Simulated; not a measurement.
# Ga2S3: a trial structure relaxed, part 2 of 4

Aim: relax Ga2S3 from this start, Zr3Ga2 type (P4/mbm, No. 127), and see where it ends.

DFT PBE, scalar-relativistic, plane waves, PAW.

### Step 3. Rough relaxation on the coarse mesh

File input.yaml:

```yaml
crystal:
  lattice:
    - [7.7931004685, 0.0, 0.0]
    - [0.0, 7.7931004685, 0.0]
    - [0.0, 0.0, 3.9151077602]
  atoms:
    - { symbol: Ga, position: [0.38, 0.88, 0.0] }
    - { symbol: Ga, position: [0.12, 0.38, 0.0] }
    - { symbol: Ga, position: [0.62, 0.12, 0.0] }
    - { symbol: Ga, position: [0.88, 0.62, 0.0] }
    - { symbol: S, position: [0.0, 0.0, 0.0] }
    - { symbol: S, position: [0.5, 0.5, 0.0] }
    - { symbol: S, position: [0.18, 0.68, 0.5] }
    - { symbol: S, position: [0.32, 0.18, 0.5] }
    - { symbol: S, position: [0.82, 0.32, 0.5] }
    - { symbol: S, position: [0.68, 0.82, 0.5] }
basis:
  ecutwfc: 420
kpoints:
  mp_grid: { grid: [2, 2, 4] }
hamiltonian:
  xc: pbe
scf:
  occupations: { method: gaussian, width: 0.1 }
  lower_state_search: "off"
output:
  forces: true
  stress: true
  eigenvalues: true
relax:
  adjacent_minimum: "off"
  f_tol: 0.04
  max_steps: 70
  cell: { stress_tol: 0.4 }
```

The run is started by

```
$ dft run input.yaml --threads 1 --pin off --max-ram 2560MiB --backend cpu --events-out ev --progress --plain --runs-dir out
```

Output:

```text
Warning: RAYON_NUM_THREADS=1 ignored (pool sized by the plan → 1); use --threads N
Engine: dft, x86_64-unknown-linux-gnu
Pseudopotentials: kind: paw
Pseudopotential: Ga, paw, valence charge 13, recommended cutoff 420 eV (normal), Ga.paw
Pseudopotential: S, paw, valence charge 6, recommended cutoff 420 eV (normal), S.paw
Functional definition: PBE
  parameter kappa = 0.804
  parameter beta = 0.06672455060314922
  exchange = pbe_x(kappa = kappa, mu = beta*pi^2/3)
  correlation = pbe_c(beta = beta)
Crystal: 10 atoms, lattice volume = 237.774 Å³
Basis set: ecut = 420 eV, 4685 PW (Γ), exchange–correlation on 108×108×54 points (8 copies of the dense FFT grid, shifted against one another)
Bands: 54, of which v1, the nominal top of the filled ones, is band 44 counted from 1 (43 counted from 0)
Symmetry: 16 space group operations
Space group: P4/mbm (ITA 127), of the structure as read, at distance tolerance 6.2e-5 Å
k-points: 9 of 16
Non-local potential: Ga, projectors of the file, l = 0: 2, l = 1: 2, l = 2: 3, l = 3: 1
Non-local potential: S, projectors of the file, l = 0: 2, l = 1: 2, l = 2: 2
PAW form: soft (Blöchl's): semilocal exchange-correlation on the pseudo side does not see the compensation charge
PAW one-centre angular grid: Ga, 590 points (default); XC on 64 Gauss nodes
PAW one-centre angular grid: S, 110 points (default); XC on 64 Gauss nodes
Initial density: superposition of atomic densities (neutral atoms: chi_scale 0, normalization atom), corrected by the library's trained network
Initial wavefunctions: pseudopotential atomic-orbital guess
Functional: x = pbe(κ = 0.804, μ = 0.2195149727645171), c = pbe(β = 0.06672455060314922)
SCF iter   1: F=—  HF=-20538.967152 eV  |F-HF|=—  |Δ(HF+E_count)|=         —  Δρ=3.11e-3  dr2=1.46e-2  ethr=1.77e-3  ⟨swp⟩=6.0  Hψ=1778  notcnv=0
preconditioner: auto → Kerker (q_TF=auto, 2.312 Å⁻¹)  [metal: Δε(μ)=0.027 eV  Ē_g=11.531 eV  σ=0.100 eV  W_gap=0.15  n_scr=50 (ndim 8)  ℏωp=22.6 eV  f_vac=0.000  D(μ)=13.88/eV (n_scr^D=124)]
SCF iter   2: F=—  HF=-20538.964444 eV  |F-HF|=—  |Δ(HF+E_count)|=   2.71e-3  Δρ=1.54e-3  dr2=3.88e-3  ethr=1.66e-5  ⟨swp⟩=1.8  Hψ=616  notcnv=0
SCF iter   3: F=—  HF=-20538.964986 eV  |F-HF|=—  |Δ(HF+E_count)|=   5.42e-4  Δρ=4.08e-4  dr2=3.02e-4  ethr=4.41e-6  ⟨swp⟩=2.9  Hψ=888  notcnv=0
SCF iter   4: F=—  HF=-20538.965084 eV  |F-HF|=—  |Δ(HF+E_count)|=   9.77e-5  Δρ=1.94e-4  dr2=1.04e-4  ethr=3.43e-7  ⟨swp⟩=2.0  Hψ=755  notcnv=0
SCF iter   5: F=—  HF=-20538.965025 eV  |F-HF|=—  |Δ(HF+E_count)|=   5.92e-5  Δρ=6.71e-5  dr2=1.75e-5  ethr=1.18e-7  ⟨swp⟩=2.0  Hψ=798  notcnv=0
SCF iter   6: F=—  HF=-20538.965196 eV  |F-HF|=—  |Δ(HF+E_count)|=   1.71e-4  Δρ=2.46e-5  dr2=2.27e-6  ethr=1.99e-8  ⟨swp⟩=2.6  Hψ=654  notcnv=0
SCF iter   7: F=—  HF=-20538.965197 eV  |F-HF|=—  |Δ(HF+E_count)|=   9.37e-7  Δρ=7.06e-6  dr2=1.90e-7  ethr=2.58e-9  ⟨swp⟩=2.0  Hψ=639  notcnv=0
SCF iter   8: F=-20538.965197 eV  HF=-20538.965197 eV  |F-HF|=4.37e-9  |Δ(HF+E_count)|=   6.69e-8  Δρ=2.43e-6  dr2=1.73e-8  ethr=1.14e-10  ⟨swp⟩=7.8  Hψ=1847  notcnv=0
SCF 1 converged in 8 iterations: F = -20538.965197 eV  dr2 = 1.73e-8
relax step   1: F+E_penalty+E_count = -20538.96519708 eV  Δ(F+E_penalty+E_count) = +0.000e0 eV  max|allowed force component| = 8.823e-1 eV/Å  Δτ_max = 0.0000 Å  P = -10.059 GPa  Ω = 237.774 Å³  (8 SCF iters, dr2 threshold 1.00e-7 eV, accepted)
Crystal: 10 atoms, lattice volume = 205.336 Å³
Basis set: ecut = 420 eV, 4085 PW (Γ), exchange–correlation on 108×108×54 points (8 copies of the dense FFT grid, shifted against one another)
Initial density: handed on by an earlier stage of this run
Initial wavefunctions: those handed on with the density
iter 1 solved again at ethr=2.44e-4 eV; its pass at ethr=3.10e-3 eV (dr2=2.15e-1 eV) is discarded
SCF iter   1: F=—  HF=-20541.612358 eV  |F-HF|=—  |Δ(HF+E_count)|=         —  Δρ=1.32e-2  dr2=2.14e-1  ethr=2.44e-4  ⟨swp⟩=1.8  Hψ=2205  notcnv=0
preconditioner: auto → Resta (q_TF=auto, 2.369 Å⁻¹)  ε∞=5.0  [insulator: Δε(μ)=0.121 eV  Ē_g=12.199 eV  σ=0.100 eV  W_gap=0.53  n_scr=38 (ndim 8)  ℏωp=24.3 eV  f_vac=0.000  D(μ)=5.57/eV (n_scr^D=38)  ε∞_Penn≈5.0]
SCF iter   2: F=—  HF=-20541.563548 eV  |F-HF|=—  |Δ(HF+E_count)|=   4.88e-2  Δρ=5.91e-3  dr2=4.04e-2  ethr=2.44e-4  ⟨swp⟩=3.0  Hψ=880  notcnv=0
preconditioner: auto → Kerker (q_TF=auto, 2.369 Å⁻¹)  [metal: Δε(μ)=0.102 eV  Ē_g=12.139 eV  σ=0.100 eV  W_gap=0.46  n_scr=38 (ndim 8)  ℏωp=24.3 eV  f_vac=0.000  D(μ)=6.17/eV (n_scr^D=38)]
SCF iter   3: F=—  HF=-20541.557176 eV  |F-HF|=—  |Δ(HF+E_count)|=   6.37e-3  Δρ=1.15e-3  dr2=2.70e-3  ethr=4.59e-5  ⟨swp⟩=2.0  Hψ=972  notcnv=0
SCF iter   4: F=—  HF=-20541.556688 eV  |F-HF|=—  |Δ(HF+E_count)|=   4.88e-4  Δρ=5.13e-4  dr2=8.41e-4  ethr=3.07e-6  ⟨swp⟩=2.0  Hψ=690  notcnv=0
SCF iter   5: F=—  HF=-20541.556649 eV  |F-HF|=—  |Δ(HF+E_count)|=   3.88e-5  Δρ=2.01e-4  dr2=1.26e-4  ethr=9.56e-7  ⟨swp⟩=3.0  Hψ=935  notcnv=0
SCF iter   6: F=—  HF=-20541.556668 eV  |F-HF|=—  |Δ(HF+E_count)|=   1.90e-5  Δρ=3.91e-5  dr2=8.22e-6  ethr=1.43e-7  ⟨swp⟩=2.0  Hψ=632  notcnv=0
SCF iter   7: F=-20541.556669 eV  HF=-20541.556669 eV  |F-HF|=5.12e-8  |Δ(HF+E_count)|=   7.35e-7  Δρ=1.35e-5  dr2=7.06e-7  ethr=1.14e-9  ⟨swp⟩=3.1  Hψ=1927  notcnv=0
SCF 2 converged in 7 iterations: F = -20541.556669 eV  dr2 = 7.06e-7
relax step   2: F+E_penalty+E_count = -20541.55666898 eV  Δ(F+E_penalty+E_count) = -2.591e0 eV  max|allowed force component| = 7.818e-1 eV/Å  Δτ_max = 0.1208 Å  P = -8.679 GPa  Ω = 205.336 Å³  energy of the carried Pulay correction = +3.556e-3 eV  (7 SCF iters, dr2 threshold 1.00e-6 eV, accepted)
Crystal: 10 atoms, lattice volume = 175.925 Å³
Basis set: ecut = 420 eV, 3439 PW (Γ), exchange–correlation on 108×108×54 points (8 copies of the dense FFT grid, shifted against one another)
iter 1 solved again at ethr=2.97e-4 eV; its pass at ethr=3.10e-3 eV (dr2=2.61e-1 eV) is discarded
SCF iter   1: F=—  HF=-20543.558751 eV  |F-HF|=—  |Δ(HF+E_count)|=         —  Δρ=1.82e-2  dr2=2.62e-1  ethr=2.97e-4  ⟨swp⟩=1.6  Hψ=2279  notcnv=0
preconditioner: auto → Kerker (q_TF=auto, 2.431 Å⁻¹)  [metal: Δε(μ)=0.081 eV  Ē_g=12.898 eV  σ=0.100 eV  W_gap=0.43  n_scr=38 (ndim 8)  ℏωp=26.3 eV  f_vac=0.000  D(μ)=4.32/eV (n_scr^D=30)]
SCF iter   2: F=—  HF=-20543.490962 eV  |F-HF|=—  |Δ(HF+E_count)|=   6.78e-2  Δρ=8.82e-3  dr2=6.90e-2  ethr=2.97e-4  ⟨swp⟩=3.0  Hψ=897  notcnv=0
SCF iter   3: F=—  HF=-20543.477477 eV  |F-HF|=—  |Δ(HF+E_count)|=   1.35e-2  Δρ=1.81e-3  dr2=4.94e-3  ethr=7.84e-5  ⟨swp⟩=2.0  Hψ=972  notcnv=0
SCF iter   4: F=—  HF=-20543.475071 eV  |F-HF|=—  |Δ(HF+E_count)|=   2.41e-3  Δρ=8.61e-4  dr2=1.53e-3  ethr=5.61e-6  ⟨swp⟩=2.2  Hψ=788  notcnv=0
SCF iter   5: F=—  HF=-20543.475305 eV  |F-HF|=—  |Δ(HF+E_count)|=   2.34e-4  Δρ=2.02e-4  dr2=1.42e-4  ethr=1.74e-6  ⟨swp⟩=2.4  Hψ=888  notcnv=0
SCF iter   6: F=—  HF=-20543.475444 eV  |F-HF|=—  |Δ(HF+E_count)|=   1.39e-4  Δρ=5.60e-5  dr2=8.26e-6  ethr=1.62e-7  ⟨swp⟩=2.0  Hψ=670  notcnv=0
SCF iter   7: F=-20543.475446 eV  HF=-20543.475446 eV  |F-HF|=5.90e-8  |Δ(HF+E_count)|=   2.51e-6  Δρ=1.56e-5  dr2=6.38e-7  ethr=1.14e-9  ⟨swp⟩=3.8  Hψ=2001  notcnv=0
SCF 3 converged in 7 iterations: F = -20543.475446 eV  dr2 = 6.38e-7
relax step   3: F+E_penalty+E_count = -20543.47544598 eV  Δ(F+E_penalty+E_count) = -1.919e0 eV  max|allowed force component| = 4.890e-1 eV/Å  Δτ_max = 0.1555 Å  P = -2.167 GPa  Ω = 175.925 Å³  energy of the carried Pulay correction = +7.265e-3 eV  (7 SCF iters, dr2 threshold 1.00e-6 eV, accepted)
[... from here on, the SCF cycles and remarks between the steps are left out ...]
relax step   4: F+E_penalty+E_count = -20544.11134234 eV  Δ(F+E_penalty+E_count) = -6.359e-1 eV  max|allowed force component| = 2.822e-1 eV/Å  Δτ_max = 0.1953 Å  P = +1.002 GPa  Ω = 168.422 Å³  energy of the carried Pulay correction = +8.298e-3 eV  (7 SCF iters, dr2 threshold 1.00e-6 eV, accepted)
relax step   5: F+E_penalty+E_count = -20544.23214010 eV  Δ(F+E_penalty+E_count) = -1.208e-1 eV  max|allowed force component| = 1.490e-1 eV/Å  Δτ_max = 0.1192 Å  P = -0.319 GPa  Ω = 172.646 Å³  energy of the carried Pulay correction = +7.712e-3 eV  (7 SCF iters, dr2 threshold 1.00e-6 eV, accepted)
relax step   6: F+E_penalty+E_count = -20544.31386182 eV  Δ(F+E_penalty+E_count) = -8.172e-2 eV  max|allowed force component| = 8.673e-2 eV/Å  Δτ_max = 0.1241 Å  P = -0.402 GPa  Ω = 176.488 Å³  energy of the carried Pulay correction = +7.190e-3 eV  (6 SCF iters, dr2 threshold 1.00e-6 eV, accepted)
relax step   7: F+E_penalty+E_count = -20544.34051741 eV  Δ(F+E_penalty+E_count) = -2.666e-2 eV  max|allowed force component| = 4.069e-2 eV/Å  Δτ_max = 0.0907 Å  P = +0.199 GPa  Ω = 177.972 Å³  energy of the carried Pulay correction = +6.990e-3 eV  (6 SCF iters, dr2 threshold 7.35e-7 eV, accepted)
relax step   8: F+E_penalty+E_count = -20544.37164241 eV  Δ(F+E_penalty+E_count) = -3.112e-2 eV  max|allowed force component| = 1.338e-2 eV/Å  Δτ_max = 0.1764 Å  P = +0.808 GPa  Ω = 183.898 Å³  energy of the carried Pulay correction = +6.209e-3 eV  (7 SCF iters, dr2 threshold 1.03e-7 eV, accepted)
relax step   9: F+E_penalty+E_count = -20544.39605333 eV  Δ(F+E_penalty+E_count) = -2.441e-2 eV  max|allowed force component| = 3.849e-2 eV/Å  Δτ_max = 0.1950 Å  P = +0.602 GPa  Ω = 194.325 Å³  energy of the carried Pulay correction = +4.886e-3 eV  (7 SCF iters, dr2 threshold 1.00e-6 eV, accepted)
relax step  10: F+E_penalty+E_count = -20544.39828396 eV  Δ(F+E_penalty+E_count) = -2.231e-3 eV  max|allowed force component| = 3.615e-2 eV/Å  Δτ_max = 0.0307 Å  P = +0.395 GPa  Ω = 197.511 Å³  energy of the carried Pulay correction = +4.494e-3 eV  (6 SCF iters, dr2 threshold 1.00e-6 eV, accepted)
relax step  11: F+E_penalty+E_count = -20544.40047266 eV  Δ(F+E_penalty+E_count) = -2.189e-3 eV  max|allowed force component| = 5.479e-2 eV/Å  Δτ_max = 0.0435 Å  P = -0.406 GPa  Ω = 196.933 Å³  energy of the carried Pulay correction = +4.565e-3 eV  (6 SCF iters, dr2 threshold 8.89e-7 eV, accepted)
relax step  12: F+E_penalty+E_count = -20544.40294458 eV  Δ(F+E_penalty+E_count) = -2.472e-3 eV  max|allowed force component| = 8.248e-3 eV/Å  Δτ_max = 0.0235 Å  P = -0.009 GPa  Ω = 197.439 Å³  energy of the carried Pulay correction = +4.503e-3 eV  (6 SCF iters, dr2 threshold 1.00e-6 eV, accepted)
Basis set: ecut = 420 eV, 3851 PW (Γ), exchange–correlation on 100×100×48 points (8 copies of the dense FFT grid, shifted against one another)
Initial wavefunctions: pseudopotential atomic-orbital guess (no wavefunctions were taken with the density)
iter 1 solved again at ethr=1.50e-7 eV; its pass at ethr=3.10e-3 eV (dr2=1.32e-4 eV) is discarded
SCF iter   1: F=—  HF=-20544.396887 eV  |F-HF|=—  |Δ(HF+E_count)|=         —  Δρ=1.81e-4  dr2=2.21e-5  ethr=1.50e-7  ⟨swp⟩=3.2  Hψ=3121  notcnv=0
preconditioner: auto → Resta (q_TF=auto, 2.385 Å⁻¹)  ε∞=4.7  [insulator: Δε(μ)=0.280 eV  Ē_g=12.938 eV  σ=0.100 eV  W_gap=0.95  n_scr=38 (ndim 8)  ℏωp=24.8 eV  f_vac=0.000  D(μ)=1.28/eV (n_scr^D=4)  ε∞_Penn≈4.7]
SCF iter   2: F=—  HF=-20544.396889 eV  |F-HF|=—  |Δ(HF+E_count)|=   2.30e-6  Δρ=1.76e-4  dr2=2.72e-5  ethr=2.51e-8  ⟨swp⟩=2.0  Hψ=720  notcnv=0
SCF iter   3: F=—  HF=-20544.397004 eV  |F-HF|=—  |Δ(HF+E_count)|=   1.15e-4  Δρ=3.05e-5  dr2=7.19e-7  ethr=2.51e-8  ⟨swp⟩=2.0  Hψ=815  notcnv=0
SCF iter   4: F=—  HF=-20544.397009 eV  |F-HF|=—  |Δ(HF+E_count)|=   4.54e-6  Δρ=5.17e-6  dr2=3.08e-8  ethr=8.17e-10  ⟨swp⟩=2.0  Hψ=868  notcnv=0
iter 5 did not close the SCF: its close was put off for the readings that it lacked (scf_convergence_deferred on its scf_iter line)
SCF iter   5: F=-20544.397009 eV  HF=-20544.397009 eV  |F-HF|=4.91e-10  |Δ(HF+E_count)|=   1.30e-7  Δρ=8.18e-7  dr2=6.18e-10  ethr=3.50e-11  ⟨swp⟩=2.0  Hψ=870  notcnv=0
SCF iter   6: F=-20544.397009 eV  HF=-20544.397009 eV  |F-HF|=4.37e-11  |Δ(HF+E_count)|=  7.35e-10  Δρ=1.39e-7  dr2=3.59e-11  ethr=1.00e-12  ⟨swp⟩=2.2  Hψ=1478  notcnv=0
SCF 13 converged in 6 iterations: F = -20544.397009 eV  dr2 = 3.59e-11
relax step  13: F+E_penalty+E_count = -20544.39700865 eV  Δ(F+E_penalty+E_count) = +5.936e-3 eV  max|allowed force component| = 8.324e-3 eV/Å  Δτ_max = 0.0000 Å  P = -0.006 GPa  Ω = 197.439 Å³  stress off target by 1.38e-1 GPa  SCF on the basis re-selected at this cell (its energy is not comparable with the rows above)  (6 SCF iters)
basis re-selected at this cell: Δ(F+E_penalty+E_count) = +5.936e-3 eV, ΔP = +0.003 GPa vs the last step (what re-selecting the basis moved, of the pressure what is left beyond the Pulay correction that the steps carried, after the strain that the cell walked since its last selection, with what the two solves' SCF thresholds leave and, on support functions, any second-order correction that the steps lacked; it is no measure of the basis error at this ecutwfc). The dense FFT grid was sized anew with the basis: this SCF ran on 50×50×24 points, the steps before it on 54×54×27, so part of this shift can come from that change (see relax.cell in the input reference). This SCF's stress stands 1.38e-1 GPa from its target on what of the cell is left free (relax.cell.stress_tol is 4.00e-1 GPa) and its largest allowed force component is 8.32e-3 eV/Å (relax.f_tol is 4.00e-2 eV/Å): within both
SCF converged after 6 iterations
Free energy (F): -20544.397009 eV
Harris-Foulkes:  -20544.397009 eV  (|F-HF|=4.37e-11)
Internal energy: -20544.390609 eV  (E = F + TS)
E sigma→0 (E₀):  -20544.393809 eV
Entropy (-TS):   -0.006400 eV (-0.640 meV/atom)
Fermi energy:    6.576208 eV
--- Per-component energies (eV) ---
  E_band       = -246.872152
  E_kinetic    = 1091.275445
  E_local      = -9013.746783  (includes V_loc(G=0)·N_el)
  E_nonlocal   = 1877.414048
  E_hartree    = 4115.084528
  E_xc         = -851.026387
  E_vxc        = -746.050840  (∫ρ·V_xc dr)
  E_paw        = -11563.316205  (= ΣΔE_a)
  E_vpaw       = -1685.932739  (= ΣTr[D̂ρ^β])
  E_aug_tail   = -0.000462  (compensation charges beyond the density's cutoff)
  E_ewald      = -6200.074792
  E_smearing   = -0.006400  (= −TS)
  E_closure    = 0.000000  (closes the sum)
  Σ components = -20544.397009   (vs F -20544.397009, Δ=0.00e0)
--- Forces (eV/Å), atoms counted from 1 ---
  atom   1  Ga     0.00490588     0.00490588     0.00000000
  atom   2  Ga    -0.00490588     0.00490588    -0.00000000
  atom   3  Ga    -0.00490588    -0.00490588    -0.00000000
  atom   4  Ga     0.00490588    -0.00490588     0.00000000
  atom   5  S     -0.00000000     0.00000000     0.00000000
  atom   6  S      0.00000000     0.00000000     0.00000000
  atom   7  S     -0.00832418    -0.00832418     0.00000000
  atom   8  S      0.00832418    -0.00832418    -0.00000000
  atom   9  S      0.00832418     0.00832418    -0.00000000
  atom  10  S     -0.00832418     0.00832418     0.00000000
  max |Σ_I F_I| component: 1.73e-17 eV/Å
--- Stress (GPa, compression-positive) ---
       -0.078102       0.000000      -0.000000
        0.000000      -0.078102      -0.000000
       -0.000000      -0.000000       0.137830
  P = ⅓ Tr σ = -0.0061 GPa (-0.061 kbar)
--- Band table (eV; the first three rows and the last of 9) ---
  k-point 0: bands = ["-8.1056", "-8.0148", "-8.0148", "-8.0067", "-7.9560", "-7.9439", "-7.9439", "-7.9327", "-7.9268", "-7.9134", "-7.9069", "-7.9069", "-7.8933", "-7.8896", "-7.8896", "-7.8571", "-7.8161", "-7.8073", "-7.8073", "-7.8006", "-7.2636", "-6.0823", "-5.7749", "-5.7749", "-5.5713", "-4.5464", "0.1858", "0.7845", "0.7845", "2.4691", "3.0041", "3.0041", "4.1092", "4.6552", "5.0764", "5.1142", "5.1142", "5.3766", "5.5733", "5.9018", "5.9018", "6.2107", "6.2107", "6.4234", "6.8733", "7.4837", "9.1458", "9.1458", "9.6090", "9.8372", "10.9592", "11.3849", "11.3849", "12.0377"]
  k-point 1: bands = ["-8.1424", "-8.1013", "-8.0869", "-8.0869", "-8.0057", "-7.9248", "-7.9248", "-7.9094", "-7.9048", "-7.8917", "-7.8917", "-7.8794", "-7.8592", "-7.8592", "-7.8578", "-7.8556", "-7.8324", "-7.8201", "-7.8201", "-7.8111", "-6.7172", "-5.6216", "-5.3655", "-5.3022", "-5.3022", "-4.6392", "0.7110", "0.7698", "0.7698", "1.5469", "2.3373", "2.3373", "2.7891", "2.9093", "3.9353", "4.5866", "4.5866", "5.5533", "5.6617", "5.8561", "5.8561", "5.9594", "6.0728", "6.0728", "6.4101", "7.4728", "8.5252", "8.5252", "10.3018", "11.4414", "11.4796", "11.6361", "12.4907", "12.4907"]
  k-point 2: bands = ["-8.2276", "-8.1426", "-8.1426", "-8.1174", "-8.0185", "-7.9194", "-7.9194", "-7.9053", "-7.8992", "-7.8859", "-7.8859", "-7.8532", "-7.8509", "-7.8491", "-7.8328", "-7.8328", "-7.8216", "-7.8167", "-7.8167", "-7.8093", "-5.6640", "-5.2691", "-5.1379", "-5.0737", "-4.6631", "-4.6631", "-0.2455", "-0.2455", "0.3836", "0.8581", "2.1708", "2.8682", "3.0923", "3.1293", "3.1293", "3.9271", "3.9271", "3.9497", "4.9416", "5.4376", "5.4376", "5.9972", "5.9972", "6.0044", "7.0073", "8.2645", "8.2645", "8.7104", "10.0722", "10.4451", "10.8830", "11.5075", "12.0964", "12.3838"]
  k-point 8: bands = ["-8.1757", "-8.1757", "-8.1421", "-8.1421", "-7.9607", "-7.9607", "-7.9212", "-7.9212", "-7.8792", "-7.8792", "-7.8756", "-7.8756", "-7.8359", "-7.8359", "-7.8336", "-7.8336", "-7.8310", "-7.8310", "-7.8228", "-7.8228", "-5.3664", "-5.3664", "-5.1938", "-5.1938", "-4.6813", "-4.6813", "-0.5911", "-0.5911", "0.9396", "0.9396", "2.7149", "2.7149", "3.0939", "3.0939", "3.4905", "3.4905", "4.8216", "4.8216", "5.3927", "5.3927", "5.4703", "5.4703", "6.0630", "6.0630", "6.1010", "6.1010", "7.5914", "7.5914", "10.2478", "10.2478", "11.1383", "11.1383", "13.1003", "13.1003"]
--- Relaxed structure (12 steps of the walk, 12 accepted, 1 SCFs on fresh bases) ---
  F+E_penalty+E_count = -20544.39700865 eV   max|allowed force component| = 8.324e-3 eV/Å   (the final SCF, on the basis selected at the relaxed cell)
  cell:  # Å, volume = 197.4395 Å³
    - [7.446437672471839, -5.208761399035484e-33, 0.0]
    - [-5.208761399035484e-33, 7.4464376724718395, 0.0]
    - [0.0, 0.0, 3.560712099653674]
  atoms:
    - { symbol: Ga, position: [0.272802727968357, 0.772802727968357, 0.0] }
    - { symbol: Ga, position: [0.227197272031643, 0.27280272796835703, 0.0] }
    - { symbol: Ga, position: [0.7271972720316431, 0.227197272031643, 0.0] }
    - { symbol: Ga, position: [0.7728027279683569, 0.7271972720316432, 0.0] }
    - { symbol: S, position: [-1.7667794762638634e-18, 1.1102477357485678e-18, 0.0] }
    - { symbol: S, position: [0.49999999999999994, 0.5, 0.0] }
    - { symbol: S, position: [0.13350002871569774, 0.6335000287156978, 0.5] }
    - { symbol: S, position: [0.36649997128430234, 0.13350002871569777, 0.5] }
    - { symbol: S, position: [0.8664999712843022, 0.3664999712843024, 0.5] }
    - { symbol: S, position: [0.6335000287156977, 0.8664999712843025, 0.5] }
```

Run time: 4.3 min. Hardware: 1 thread of AMD EPYC (Zen 3), shared host; peak memory 0.52 GiB.

Step by step:

| step | energy from step 1 (eV/cell) | largest force component (eV/Å) | pressure (GPa) | volume (Å³) |
| --- | --- | --- | --- | --- |
| 1 | 0.0000 | 0.8823 | -10.06 | 237.77 |
| 2 | -2.5915 | 0.7818 | -8.68 | 205.34 |
| 3 | -4.5102 | 0.4890 | -2.17 | 175.93 |
| 4 | -5.1461 | 0.2822 | 1.00 | 168.42 |
| 5 | -5.2669 | 0.1490 | -0.32 | 172.65 |
| 6 | -5.3487 | 0.0867 | -0.40 | 176.49 |
| 7 | -5.3753 | 0.0407 | 0.20 | 177.97 |
| 8 | -5.4064 | 0.0134 | 0.81 | 183.90 |
| 9 | -5.4309 | 0.0385 | 0.60 | 194.33 |
| 10 | -5.4331 | 0.0361 | 0.40 | 197.51 |
| 11 | -5.4353 | 0.0548 | -0.41 | 196.93 |
| 12 | -5.4377 | 0.0082 | -0.01 | 197.44 |
| 13 | -5.4318 | 0.0083 | -0.01 | 197.44 |

Step 1 is the start. Step 13 repeats the geometry before it on a plane-wave basis chosen anew for that cell, so its energy need not be comparable with the rows above.

|  | before | after | change |
| --- | --- | --- | --- |
| a (Å) | 7.793 | 7.446 | -4.4 % |
| b (Å) | 7.793 | 7.446 | -4.4 % |
| c (Å) | 3.915 | 3.561 | -9.1 % |
| volume (Å³/atom) | 23.78 | 19.74 | -17.0 % |
| shortest distance (Å) | 2.645 | 2.307 | -12.8 % |
| space group (0.01 Å) | P4/mbm | P4/mbm | same |

Forces and stress were held to the start's 16 operations: a distortion of lower symmetry was not tested.

(Continued in part 3 of 4.)
